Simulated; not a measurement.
# CsAgIBr (element-swapped structure): how the settings move a single-point run

Aim: see which settings change the result for CsAgIBr (element-swapped structure), by how much, and at what cost.

Computed with an electronic-structure code (reference: DFT PBE, plane waves, PAW, scalar-relativistic, no spin polarisation, unless a step's input says otherwise).

**1. The system as given**

Symmetry: Cmcm, No. 63, orthorhombic system. The conventional cell has a = 4.843 Å, b = 15.698 Å, c = 7.656 Å, α = 90.00°, β = 90.00°, γ = 90.00°. Around Cs (site symmetry m2m) lie 4 Br at 3.49 Å and 2 I at 3.89 Å. I (site symmetry m2m) has 2 Ag at 2.77 Å and 2 Cs at 3.89 Å as nearest neighbours. Ag (site symmetry m2m) is surrounded by 2 Br at 2.65 Å and 2 I at 2.77 Å. Br (site symmetry 2/m) has 2 Ag at 2.65 Å and 4 Cs at 3.49 Å as nearest neighbours.

Structure file:

```xyz
8
Lattice="4.8425 0.0000 0.0000 2.4213 -7.8491 0.0000 0.0000 0.0000 -7.6564" Properties=species:S:1:pos:R:3 pbc="T T T"
Cs    2.4213   -1.6252   -1.9141
Cs    4.8425   -6.2239   -5.7423
I     2.4213   -3.1781   -5.7423
I     4.8425   -4.6710   -1.9141
Ag    4.8425   -1.8340   -5.7423
Ag    2.4213   -6.0151   -1.9141
Br    0.0000    0.0000   -3.8282
Br    0.0000    0.0000    0.0000
```

**2. Baseline**

Input file input.yaml:

```yaml
crystal:
  lattice:
    - [4.842546, 0.0, 0.0]
    - [2.421273, -7.84914, 0.0]
    - [0.0, 0.0, -7.656353]
  atoms:
    - { symbol: Cs, position: [0.39647, 0.20706, 0.25] }
    - { symbol: Cs, position: [0.60353, 0.79294, 0.75] }
    - { symbol: I, position: [0.29755, 0.4049, 0.75] }
    - { symbol: I, position: [0.70245, 0.5951, 0.25] }
    - { symbol: Ag, position: [0.88317, 0.23366, 0.75] }
    - { symbol: Ag, position: [0.11683, 0.76634, 0.25] }
    - { symbol: Br, position: [0.0, 0.0, 0.5] }
    - { symbol: Br, position: [0.0, 0.0, 0.0] }
  symmetry: { tolerance: 0.0003 }
kpoints:
  mp_grid: { grid: [4, 4, 3], shift: [0, 0, 0] }
magnetization:
  spin_polarized: false
scf:
  occupations: { method: fermi_dirac, width: 0.0121 }
hamiltonian:
  pseudopotentials: { kind: paw }
  xc: pbe
basis:
  ecutwfc: 420
output:
  forces: true
  stress: true
  eigenvalues: true
```

Run with:

```bash
dft run input.yaml --threads 1 --pin off --max-ram 2560MiB --backend cpu --events-out ev --progress --plain --runs-dir out
```

Log (excerpt; [...] marks lines left out):

```text
Warning: RAYON_NUM_THREADS=1 ignored (pool sized by the plan → 1); use --threads N
[...]
Pseudopotentials: kind: paw
Pseudopotential: Cs, paw, valence charge 9, recommended cutoff 420 eV (normal), Cs.paw
Pseudopotential: I, paw, valence charge 17, recommended cutoff 420 eV (normal), I.paw
Pseudopotential: Ag, paw, valence charge 19, recommended cutoff 420 eV (normal), Ag.paw
Pseudopotential: Br, paw, valence charge 7, recommended cutoff 420 eV (normal), Br.paw
Functional definition: PBE
[...]
Crystal: 8 atoms, lattice volume = 291.017 Å³
Basis set: ecut = 420 eV, 5647 PW (Γ), exchange–correlation on 72×120×108 points (8 copies of the dense FFT grid, shifted against one another)
Bands: 63, of which v1, the nominal top of the filled ones, is band 52 counted from 1 (51 counted from 0)
Symmetry: 8 space group operations
Space group: Cmcm (ITA 63), of the structure as read, at distance tolerance 2.0e-3 Å
k-points: 14 of 48
[...]
SCF iter   1: F=—  HF=-47122.706691 eV  |F-HF|=—  |Δ(HF+E_count)|=         —  Δρ=7.51e-4  dr2=2.27e-3  ethr=1.77e-3  ⟨swp⟩=9.1  Hψ=4136  notcnv=0  defer=9
[...]
SCF iter   7: F=-47122.708073 eV  HF=-47122.708073 eV  |F-HF|=4.60e-9  |Δ(HF+E_count)|=   1.52e-7  Δρ=1.63e-6  dr2=9.91e-9  ethr=9.62e-11  ⟨swp⟩=11.5  Hψ=3649  notcnv=0
[...]
SCF converged after 7 iterations
Free energy (F): -47122.708073 eV
[...]
E sigma→0 (E₀):  -47122.708073 eV
Fermi energy:    6.432638 eV
[...]
--- Forces (eV/Å), atoms counted from 1 ---
  atom   1  Cs     0.00000000    -0.28589718     0.00000000
  atom   2  Cs     0.00000000     0.28589718     0.00000000
  atom   3  I      0.00000000    -0.18762086     0.00000000
  atom   4  I      0.00000000     0.18762086     0.00000000
  atom   5  Ag     0.00000000    -0.39226483     0.00000000
  atom   6  Ag     0.00000000     0.39226483     0.00000000
  atom   7  Br     0.00000000     0.00000000     0.00000000
  atom   8  Br     0.00000000     0.00000000     0.00000000
[...]
--- Stress (GPa, compression-positive) ---
        2.576534       0.000000       0.000000
        0.000000       2.950983       0.000000
        0.000000       0.000000       3.139564
  P = ⅓ Tr σ = 2.8890 GPa (28.890 kbar)
--- Band table (eV; the first three rows and the last of 14) ---
[...]
```

Run time: 17 s. Hardware: 1 thread of Arm Neoverse V1, shared host; peak memory 0.62 GiB.

**3. Changed: hubbard.sites [{species: Ag, l: d, u_eff: 5.0}], hubbard.double_counting fll**

Edit input.yaml of step 2 so:

```diff
@@ -24,2 +24,3 @@
   xc: pbe
+  hubbard: { sites: [{ species: Ag, l: d, u_eff: 5.0 }], double_counting: fll }
 basis:
```

Run with:

```bash
dft run input.yaml --threads 1 --pin off --max-ram 2560MiB --backend cpu --events-out ev --progress --plain --runs-dir out
```

Log (excerpt; [...] marks lines left out):

```text
Warning: RAYON_NUM_THREADS=1 ignored (pool sized by the plan → 1); use --threads N
Cs: projections on atomic orbitals take those of the free atom [Kr 4d10] 5s2 5p6 6s1, of charge +0.00 (hamiltonian.pseudopotentials.projection_atoms); the dataset's partial waves leave at most 8.5e-6 of an orbital's norm unspanned inside its sphere
I: projections on atomic orbitals take those of the free atom [Kr] 4d10 5s2 5p5, of charge +0.00 (hamiltonian.pseudopotentials.projection_atoms); the dataset's partial waves leave at most 9.4e-6 of an orbital's norm unspanned inside its sphere
Ag: projections on atomic orbitals take those of the free atom [Ar 3d10] 4s2 4p6 4d10 5s1, of charge +0.00 (hamiltonian.pseudopotentials.projection_atoms); the dataset's partial waves leave at most 1.2e-5 of an orbital's norm unspanned inside its sphere
[...]
SCF converged after 9 iterations
Free energy (F): -47122.455904 eV
[...]
E sigma→0 (E₀):  -47122.455904 eV
Fermi energy:    6.238791 eV
[...]
--- Forces (eV/Å), atoms counted from 1 ---
  atom   1  Cs     0.00000000    -0.28587299     0.00000000
  atom   2  Cs     0.00000000     0.28587299     0.00000000
  atom   3  I      0.00000000    -0.28432416     0.00000000
  atom   4  I      0.00000000     0.28432416     0.00000000
  atom   5  Ag     0.00000000    -0.38462372     0.00000000
  atom   6  Ag     0.00000000     0.38462372     0.00000000
  atom   7  Br     0.00000000     0.00000000     0.00000000
  atom   8  Br     0.00000000     0.00000000     0.00000000
[...]
--- Stress (GPa, compression-positive) ---
        2.994787       0.000000       0.000000
        0.000000       3.304167       0.000000
        0.000000       0.000000       3.381511
  P = ⅓ Tr σ = 3.2268 GPa (32.268 kbar)
--- Band table (eV; the first three rows and the last of 14) ---
[...]
Occupation matrices written to <dir>
```

Wall time 26 s (1 thread of Arm Neoverse V1, shared host); peak memory 0.76 GiB.

Changing the Hubbard U moves the energy by +31.5 meV/atom, and the pressure goes from 2.9 to 3.2 GPa and the gap on the mesh goes from 2.19 to 2.61 eV. The U term adds an energy of its own, so the shift says nothing about which run is better. U shifts the shell's levels, filled ones down and empty ones up, which widens the gap here. Cost: 9 SCF cycles against 7, 26 s against 17 s.

**4. Variant: hubbard.sites [{species: Ag, l: d, u_eff: 1.0}], hubbard.double_counting fll**

Edit input.yaml of step 2 so:

```diff
@@ -24,2 +24,3 @@
   xc: pbe
+  hubbard: { sites: [{ species: Ag, l: d, u_eff: 1.0 }], double_counting: fll }
 basis:
@@ -30 +31,5 @@
   eigenvalues: true
+  write_density: true
+  write_potential: true
+  elf: true
+  volumetric_format: npy
```

Run with:

```bash
dft run input.yaml --threads 1 --pin off --max-ram 2560MiB --backend cpu --events-out ev --progress --plain --runs-dir out
```

Log:

```text
Warning: RAYON_NUM_THREADS=1 ignored (pool sized by the plan → 1); use --threads N
Cs: projections on atomic orbitals take those of the free atom [Kr 4d10] 5s2 5p6 6s1, of charge +0.00 (hamiltonian.pseudopotentials.projection_atoms); the dataset's partial waves leave at most 8.5e-6 of an orbital's norm unspanned inside its sphere
I: projections on atomic orbitals take those of the free atom [Kr] 4d10 5s2 5p5, of charge +0.00 (hamiltonian.pseudopotentials.projection_atoms); the dataset's partial waves leave at most 9.4e-6 of an orbital's norm unspanned inside its sphere
Ag: projections on atomic orbitals take those of the free atom [Ar 3d10] 4s2 4p6 4d10 5s1, of charge +0.00 (hamiltonian.pseudopotentials.projection_atoms); the dataset's partial waves leave at most 1.2e-5 of an orbital's norm unspanned inside its sphere
Br: projections on atomic orbitals take those of the free atom [Ar 3d10] 4s2 4p5, of charge +0.00 (hamiltonian.pseudopotentials.projection_atoms); the dataset's partial waves leave at most 2.8e-6 of an orbital's norm unspanned inside its sphere
Engine: dft, aarch64-unknown-linux-gnu
[... 6 set-up lines as earlier in the session ...]
  parameter kappa = 0.804
  parameter beta = 0.06672455060314922
  exchange = pbe_x(kappa = kappa, mu = beta*pi^2/3)
  correlation = pbe_c(beta = beta)
Crystal: 8 atoms, lattice volume = 291.017 Å³
Basis set: ecut = 420 eV, 5647 PW (Γ), exchange–correlation on 72×120×108 points (8 copies of the dense FFT grid, shifted against one another)
Bands: 63, of which v1, the nominal top of the filled ones, is band 52 counted from 1 (51 counted from 0)
[... 2 set-up lines as earlier in the session ...]
k-points: 14 of 48
Non-local potential: Cs, projectors of the file, l = 0: 3, l = 1: 2, l = 2: 2, l = 3: 2
Non-local potential: I, projectors of the file, l = 0: 2, l = 1: 2, l = 2: 2, l = 3: 2
Non-local potential: Ag, projectors of the file, l = 0: 3, l = 1: 2, l = 2: 2, l = 3: 1
Non-local potential: Br, projectors of the file, l = 0: 2, l = 1: 2, l = 2: 2
PAW form: soft (Blöchl's): semilocal exchange-correlation on the pseudo side does not see the compensation charge
PAW one-centre angular grid: Cs, 194 points (default); XC on 64 Gauss nodes
PAW one-centre angular grid: I, 590 points (default); XC on 64 Gauss nodes
PAW one-centre angular grid: Ag, 590 points (default); XC on 64 Gauss nodes
PAW one-centre angular grid: Br, 110 points (default); XC on 64 Gauss nodes
Initial density: superposition of atomic densities (chi_scale 0.1, normalization cell, long waves of neutral atoms under a Hubbard term (reshape's long-wave potential 0.01 eV rms, cloud 3.83 Å wide))
Initial wavefunctions: pseudopotential atomic-orbital guess
Functional: x = pbe(κ = 0.804, μ = 0.2195149727645171), c = pbe(β = 0.06672455060314922)
SCF iter   1: F=—  HF=-47125.517144 eV  |F-HF|=—  |Δ(HF+E_count)|=         —  Δρ=3.28e-2  dr2=6.93e0  ethr=3.10e-3  ⟨swp⟩=8.7  Hψ=3865  notcnv=0  defer=3
preconditioner: auto → Resta (q_TF=auto, 2.298 Å⁻¹)  ε∞=4.1  [insulator: Δε(μ)=1.667 eV  Ē_g=9.917 eV  σ=0.012 eV  W_gap=1.00  n_scr=56 (ndim 8)  ℏωp=17.4 eV  f_vac=0.015  D(μ)=0.00/eV (n_scr^D=0)  ε∞_Penn≈4.1]
SCF iter   2: F=—  HF=-47123.292028 eV  |F-HF|=—  |Δ(HF+E_count)|=    2.23e0  Δρ=1.27e-2  dr2=1.44e0  ethr=3.10e-3  ⟨swp⟩=3.3  Hψ=1611  notcnv=0  defer=74
SCF iter   3: F=—  HF=-47122.726884 eV  |F-HF|=—  |Δ(HF+E_count)|=   5.65e-1  Δρ=5.84e-3  dr2=2.13e-1  ethr=1.38e-3  ⟨swp⟩=4.0  Hψ=1643  notcnv=0  defer=64
SCF iter   4: F=—  HF=-47122.654016 eV  |F-HF|=—  |Δ(HF+E_count)|=   7.29e-2  Δρ=2.34e-3  dr2=3.73e-2  ethr=2.05e-4  ⟨swp⟩=4.1  Hψ=1523  notcnv=0  defer=64
SCF iter   5: F=—  HF=-47122.648784 eV  |F-HF|=—  |Δ(HF+E_count)|=   5.23e-3  Δρ=8.93e-4  dr2=3.34e-3  ethr=3.58e-5  ⟨swp⟩=4.4  Hψ=1661  notcnv=0  defer=63
SCF iter   6: F=—  HF=-47122.649134 eV  |F-HF|=—  |Δ(HF+E_count)|=   3.50e-4  Δρ=1.84e-4  dr2=1.70e-4  ethr=3.21e-6  ⟨swp⟩=2.0  Hψ=1543  notcnv=0  defer=63
SCF iter   7: F=—  HF=-47122.649368 eV  |F-HF|=—  |Δ(HF+E_count)|=   2.34e-4  Δρ=5.78e-5  dr2=1.45e-5  ethr=1.63e-7  ⟨swp⟩=2.0  Hψ=1310  notcnv=0  defer=63
SCF iter   8: F=—  HF=-47122.649610 eV  |F-HF|=—  |Δ(HF+E_count)|=   2.43e-4  Δρ=1.46e-5  dr2=9.82e-7  ethr=1.39e-8  ⟨swp⟩=2.0  Hψ=1269  notcnv=0  defer=63
SCF iter   9: F=-47122.649612 eV  HF=-47122.649612 eV  |F-HF|=6.72e-8  |Δ(HF+E_count)|=   1.62e-6  Δρ=3.94e-6  dr2=5.64e-8  ethr=9.62e-11  ⟨swp⟩=20.2  Hψ=8464  notcnv=0
SCF 1 converged in 9 iterations: F = -47122.649612 eV  dr2 = 5.64e-8
SCF converged after 9 iterations
Free energy (F): -47122.649612 eV
Harris-Foulkes:  -47122.649612 eV  (|F-HF|=6.72e-8)
Internal energy: -47122.649612 eV  (E = F + TS)
E sigma→0 (E₀):  -47122.649612 eV
Fermi energy:    6.374377 eV
--- Per-component energies (eV) ---
  E_band       = -1713.518066
  E_kinetic    = 1991.856337
  E_local      = -13622.976499  (includes V_loc(G=0)·N_el)
  E_nonlocal   = 185.729806
  E_hartree    = 6330.315940
  E_xc         = -1504.647399
  E_vxc        = -1188.481975  (∫ρ·V_xc dr)
  E_hubbard    = 0.056100  (on-site DFT+U / exact-exchange correction)
  E_vhub       = -9.831310  (the Hubbard potential's part of the band-sum identity)
  E_paw        = -32069.492503  (= ΣΔE_a)
  E_vpaw       = -1730.436741  (= ΣTr[D̂ρ^β])
  E_aug_tail   = 0.000609  (compensation charges beyond the density's cutoff)
  E_ewald      = -8433.492003
  E_smearing   = -0.000000  (= −TS)
  E_closure    = -0.000000  (closes the sum)
  Σ components = -47122.649612   (vs F -47122.649612, Δ=0.00e0)
--- Forces (eV/Å), atoms counted from 1 ---
  atom   1  Cs     0.00000000    -0.28586039     0.00000000
  atom   2  Cs     0.00000000     0.28586039     0.00000000
  atom   3  I      0.00000000    -0.20943581     0.00000000
  atom   4  I      0.00000000     0.20943581     0.00000000
  atom   5  Ag     0.00000000    -0.38967097     0.00000000
  atom   6  Ag     0.00000000     0.38967097     0.00000000
  atom   7  Br     0.00000000     0.00000000     0.00000000
  atom   8  Br     0.00000000     0.00000000     0.00000000
  max |Σ_I F_I| component: 5.55e-17 eV/Å
--- Stress (GPa, compression-positive) ---
        2.668253       0.000000       0.000000
        0.000000       3.028690       0.000000
        0.000000       0.000000       3.192785
  P = ⅓ Tr σ = 2.9632 GPa (29.632 kbar)
--- Band table (eV; the first three rows and the last of 14) ---
  k-point 0: bands = ["-84.7733", "-84.7733", "-48.3091", "-48.3091", "-48.3012", "-48.3012", "-48.2775", "-48.2775", "-38.7306", "-38.7306", "-38.7205", "-38.7205", "-38.6800", "-38.6799", "-38.6208", "-38.6208", "-38.6178", "-38.6178", "-15.1410", "-15.1255", "-8.8704", "-8.7111", "-6.4803", "-6.3739", "-2.0941", "-2.0372", "-2.0035", "-2.0007", "-1.9907", "-1.9157", "0.9451", "0.9833", "1.3256", "1.3268", "1.5802", "1.6766", "1.9516", "2.0134", "2.1862", "2.1887", "2.2043", "3.1858", "3.4087", "3.5727", "3.6408", "3.7217", "4.1371", "4.2072", "4.4435", "4.9935", "5.1006", "5.2166", "7.5283", "8.9843", "9.9437", "10.2557", "10.5799", "10.5953", "11.0688", "11.4575", "11.7605", "11.8503", "11.9116"]
  k-point 1: bands = ["-84.7733", "-84.7733", "-48.3091", "-48.3091", "-48.3012", "-48.3012", "-48.2775", "-48.2775", "-38.7306", "-38.7306", "-38.7205", "-38.7205", "-38.6800", "-38.6799", "-38.6208", "-38.6208", "-38.6178", "-38.6178", "-15.1370", "-15.1293", "-8.8325", "-8.7529", "-6.4569", "-6.4037", "-2.0697", "-2.0288", "-2.0045", "-1.9857", "-1.9823", "-1.9385", "0.9522", "0.9721", "1.3262", "1.3268", "1.6996", "1.7192", "1.9653", "2.0183", "2.1156", "2.1378", "2.5023", "3.1509", "3.2585", "3.4581", "3.5024", "3.8006", "3.8293", "4.1716", "4.6821", "4.9841", "4.9872", "4.9980", "8.1445", "8.8456", "10.0212", "10.0900", "10.3228", "10.7421", "11.3471", "11.5382", "11.6677", "11.7103", "11.8268"]
  k-point 2: bands = ["-84.7733", "-84.7733", "-48.3091", "-48.3091", "-48.3012", "-48.3012", "-48.2775", "-48.2775", "-38.7306", "-38.7306", "-38.7205", "-38.7205", "-38.6800", "-38.6799", "-38.6208", "-38.6208", "-38.6178", "-38.6178", "-15.1405", "-15.1259", "-8.8710", "-8.7111", "-6.4866", "-6.3718", "-2.0702", "-2.0514", "-2.0062", "-1.9957", "-1.9762", "-1.9112", "0.9587", "0.9786", "1.2751", "1.3527", "1.5765", "1.7210", "1.9028", "1.9491", "2.1888", "2.2159", "2.2406", "3.2318", "3.2441", "3.4345", "3.7219", "3.8386", "4.1428", "4.2741", "4.5215", "4.9364", "4.9985", "5.1958", "7.8658", "8.8012", "9.7133", "10.1102", "10.6005", "10.6803", "11.0235", "11.1308", "11.5631", "11.5992", "11.6723"]
  k-point 13: bands = ["-84.7733", "-84.7733", "-48.3092", "-48.3092", "-48.3011", "-48.3011", "-48.2775", "-48.2775", "-38.7306", "-38.7306", "-38.7209", "-38.7209", "-38.6799", "-38.6799", "-38.6208", "-38.6208", "-38.6178", "-38.6178", "-15.1189", "-15.1145", "-8.8472", "-8.7330", "-6.3364", "-6.3357", "-2.2319", "-2.1583", "-2.1380", "-2.0698", "-1.9941", "-1.9474", "0.9423", "0.9828", "1.4052", "1.4124", "1.7791", "1.7867", "1.9634", "2.0718", "2.0844", "2.1583", "2.5291", "2.7916", "3.1614", "3.3776", "3.4915", "3.7074", "3.8577", "4.0054", "4.1295", "4.3129", "4.3997", "4.4916", "9.4117", "9.6271", "10.3092", "10.4981", "11.0739", "11.2959", "11.6477", "11.6559", "11.7440", "12.0146", "12.0942"]
Occupation matrices written to <dir>
```

It took 32 s on 1 thread of Arm Neoverse V1, shared host; peak memory 0.75 GiB.

Changing the Hubbard U moves the energy by +7.3 meV/atom, and the gap on the mesh goes from 2.19 to 2.31 eV. The U term adds an energy of its own, so the shift says nothing about which run is better. U shifts the shell's levels, filled ones down and empty ones up, which widens the gap here.

**5. Changing settings: scf.algorithm direct_min, n_extra_bands 8**

Edit input.yaml of step 2 so:

```diff
@@ -21,2 +21,4 @@
   occupations: { method: fermi_dirac, width: 0.0121 }
+  algorithm: direct_min
+  n_extra_bands: 8
 hamiltonian:
```

Run with:

```bash
dft run input.yaml --threads 1 --pin off --max-ram 2560MiB --backend cpu --events-out ev --progress --plain --runs-dir out
```

Log (excerpt; [...] marks lines left out):

```text
Warning: RAYON_NUM_THREADS=1 ignored (pool sized by the plan → 1); use --threads N
scf.n_extra_bands = 8 over 52 filled bands (N_el = 104.0): the run solves 60 bands
[...]
[... 6 set-up lines as earlier in the session ...]
[...]
Crystal: 8 atoms, lattice volume = 291.017 Å³
Basis set: ecut = 420 eV, 5647 PW (Γ), exchange–correlation on 72×120×108 points (8 copies of the dense FFT grid, shifted against one another)
Bands: 60, of which v1, the nominal top of the filled ones, is band 52 counted from 1 (51 counted from 0)
[... 1 set-up line as earlier in the session ...]
[...]
Stability not checked: this state was not tested for a lower state beside it, because a direct minimisation reached the state, and no test of it is asked (direct_minimisation; see scf.lower_state_search)
Free energy (F): -47122.708073 eV
[...]
E sigma→0 (E₀):  -47122.708073 eV
Fermi energy:    6.432627 eV
[...]
--- Forces (eV/Å), atoms counted from 1 ---
  atom   1  Cs     0.00000000    -0.28589684     0.00000000
  atom   2  Cs     0.00000000     0.28589684     0.00000000
  atom   3  I      0.00000000    -0.18764536     0.00000000
  atom   4  I      0.00000000     0.18764536     0.00000000
  atom   5  Ag     0.00000000    -0.39225613     0.00000000
  atom   6  Ag     0.00000000     0.39225613     0.00000000
  atom   7  Br     0.00000000     0.00000000     0.00000000
  atom   8  Br     0.00000000     0.00000000     0.00000000
[...]
--- Stress (GPa, compression-positive) ---
        2.576494       0.000000       0.000000
        0.000000       2.950966       0.000000
        0.000000       0.000000       3.139551
  P = ⅓ Tr σ = 2.8890 GPa (28.890 kbar)
--- Band table (eV; the first three rows and the last of 14) ---
[...]
```

Wall time 80 s (1 thread of Arm Neoverse V1, shared host); peak memory 0.9 GiB.

Energy and cycle count are those of the reference, so the change (solver and band count) left the result and the number of cycles as they were. Cost: 80 s against 17 s.

**6. Changing settings: occupations.method cold, occupations.width 0.3**

Edit input.yaml of step 2 so:

```diff
@@ -20,3 +20,3 @@
 scf:
-  occupations: { method: fermi_dirac, width: 0.0121 }
+  occupations: { method: cold, width: 0.3 }
 hamiltonian:
@@ -30 +30,5 @@
   eigenvalues: true
+  write_density: true
+  write_potential: true
+  elf: true
+  volumetric_format: npy
```

Run with:

```bash
dft run input.yaml --threads 1 --pin off --max-ram 2560MiB --backend cpu --events-out ev --progress --plain --runs-dir out
```

Log (excerpt; [...] marks lines left out):

```text
Warning: RAYON_NUM_THREADS=1 ignored (pool sized by the plan → 1); use --threads N
[...]
[... 6 set-up lines as earlier in the session ...]
[...]
Crystal: 8 atoms, lattice volume = 291.017 Å³
Basis set: ecut = 420 eV, 5647 PW (Γ), exchange–correlation on 72×120×108 points (8 copies of the dense FFT grid, shifted against one another)
Bands: 63, of which v1, the nominal top of the filled ones, is band 52 counted from 1 (51 counted from 0)
[... 2 set-up lines as earlier in the session ...]
[...]
Fermi energy:    6.658977 eV
Step filling:    the computed levels leave a gap of 2.1939 eV = 7.3 smearing widths at the electron count; against every level under it full and every level over it empty, smearing changes F+E_penalty+E_count by -1.43e-7 meV and its σ→0 estimate by -7.05e-6 meV
[...]
--- Forces (eV/Å), atoms counted from 1 ---
  atom   1  Cs     0.00000000    -0.28591080     0.00000000
  atom   2  Cs     0.00000000     0.28591080     0.00000000
  atom   3  I      0.00000000    -0.18761744     0.00000000
  atom   4  I      0.00000000     0.18761744     0.00000000
  atom   5  Ag     0.00000000    -0.39225464     0.00000000
  atom   6  Ag     0.00000000     0.39225464     0.00000000
  atom   7  Br     0.00000000     0.00000000     0.00000000
  atom   8  Br     0.00000000     0.00000000     0.00000000
[...]
--- Stress (GPa, compression-positive) ---
        2.576586       0.000000       0.000000
        0.000000       2.951015       0.000000
        0.000000       0.000000       3.139583
  P = ⅓ Tr σ = 2.8891 GPa (28.891 kbar)
--- Band table (eV; the first three rows and the last of 14) ---
[...]
```

It took 26 s on 1 thread of Arm Neoverse V1, shared host; peak memory 0.62 GiB.

Changing the smearing hardly moves the energy: 0.0 meV/atom.

[end of part 1 of 2]
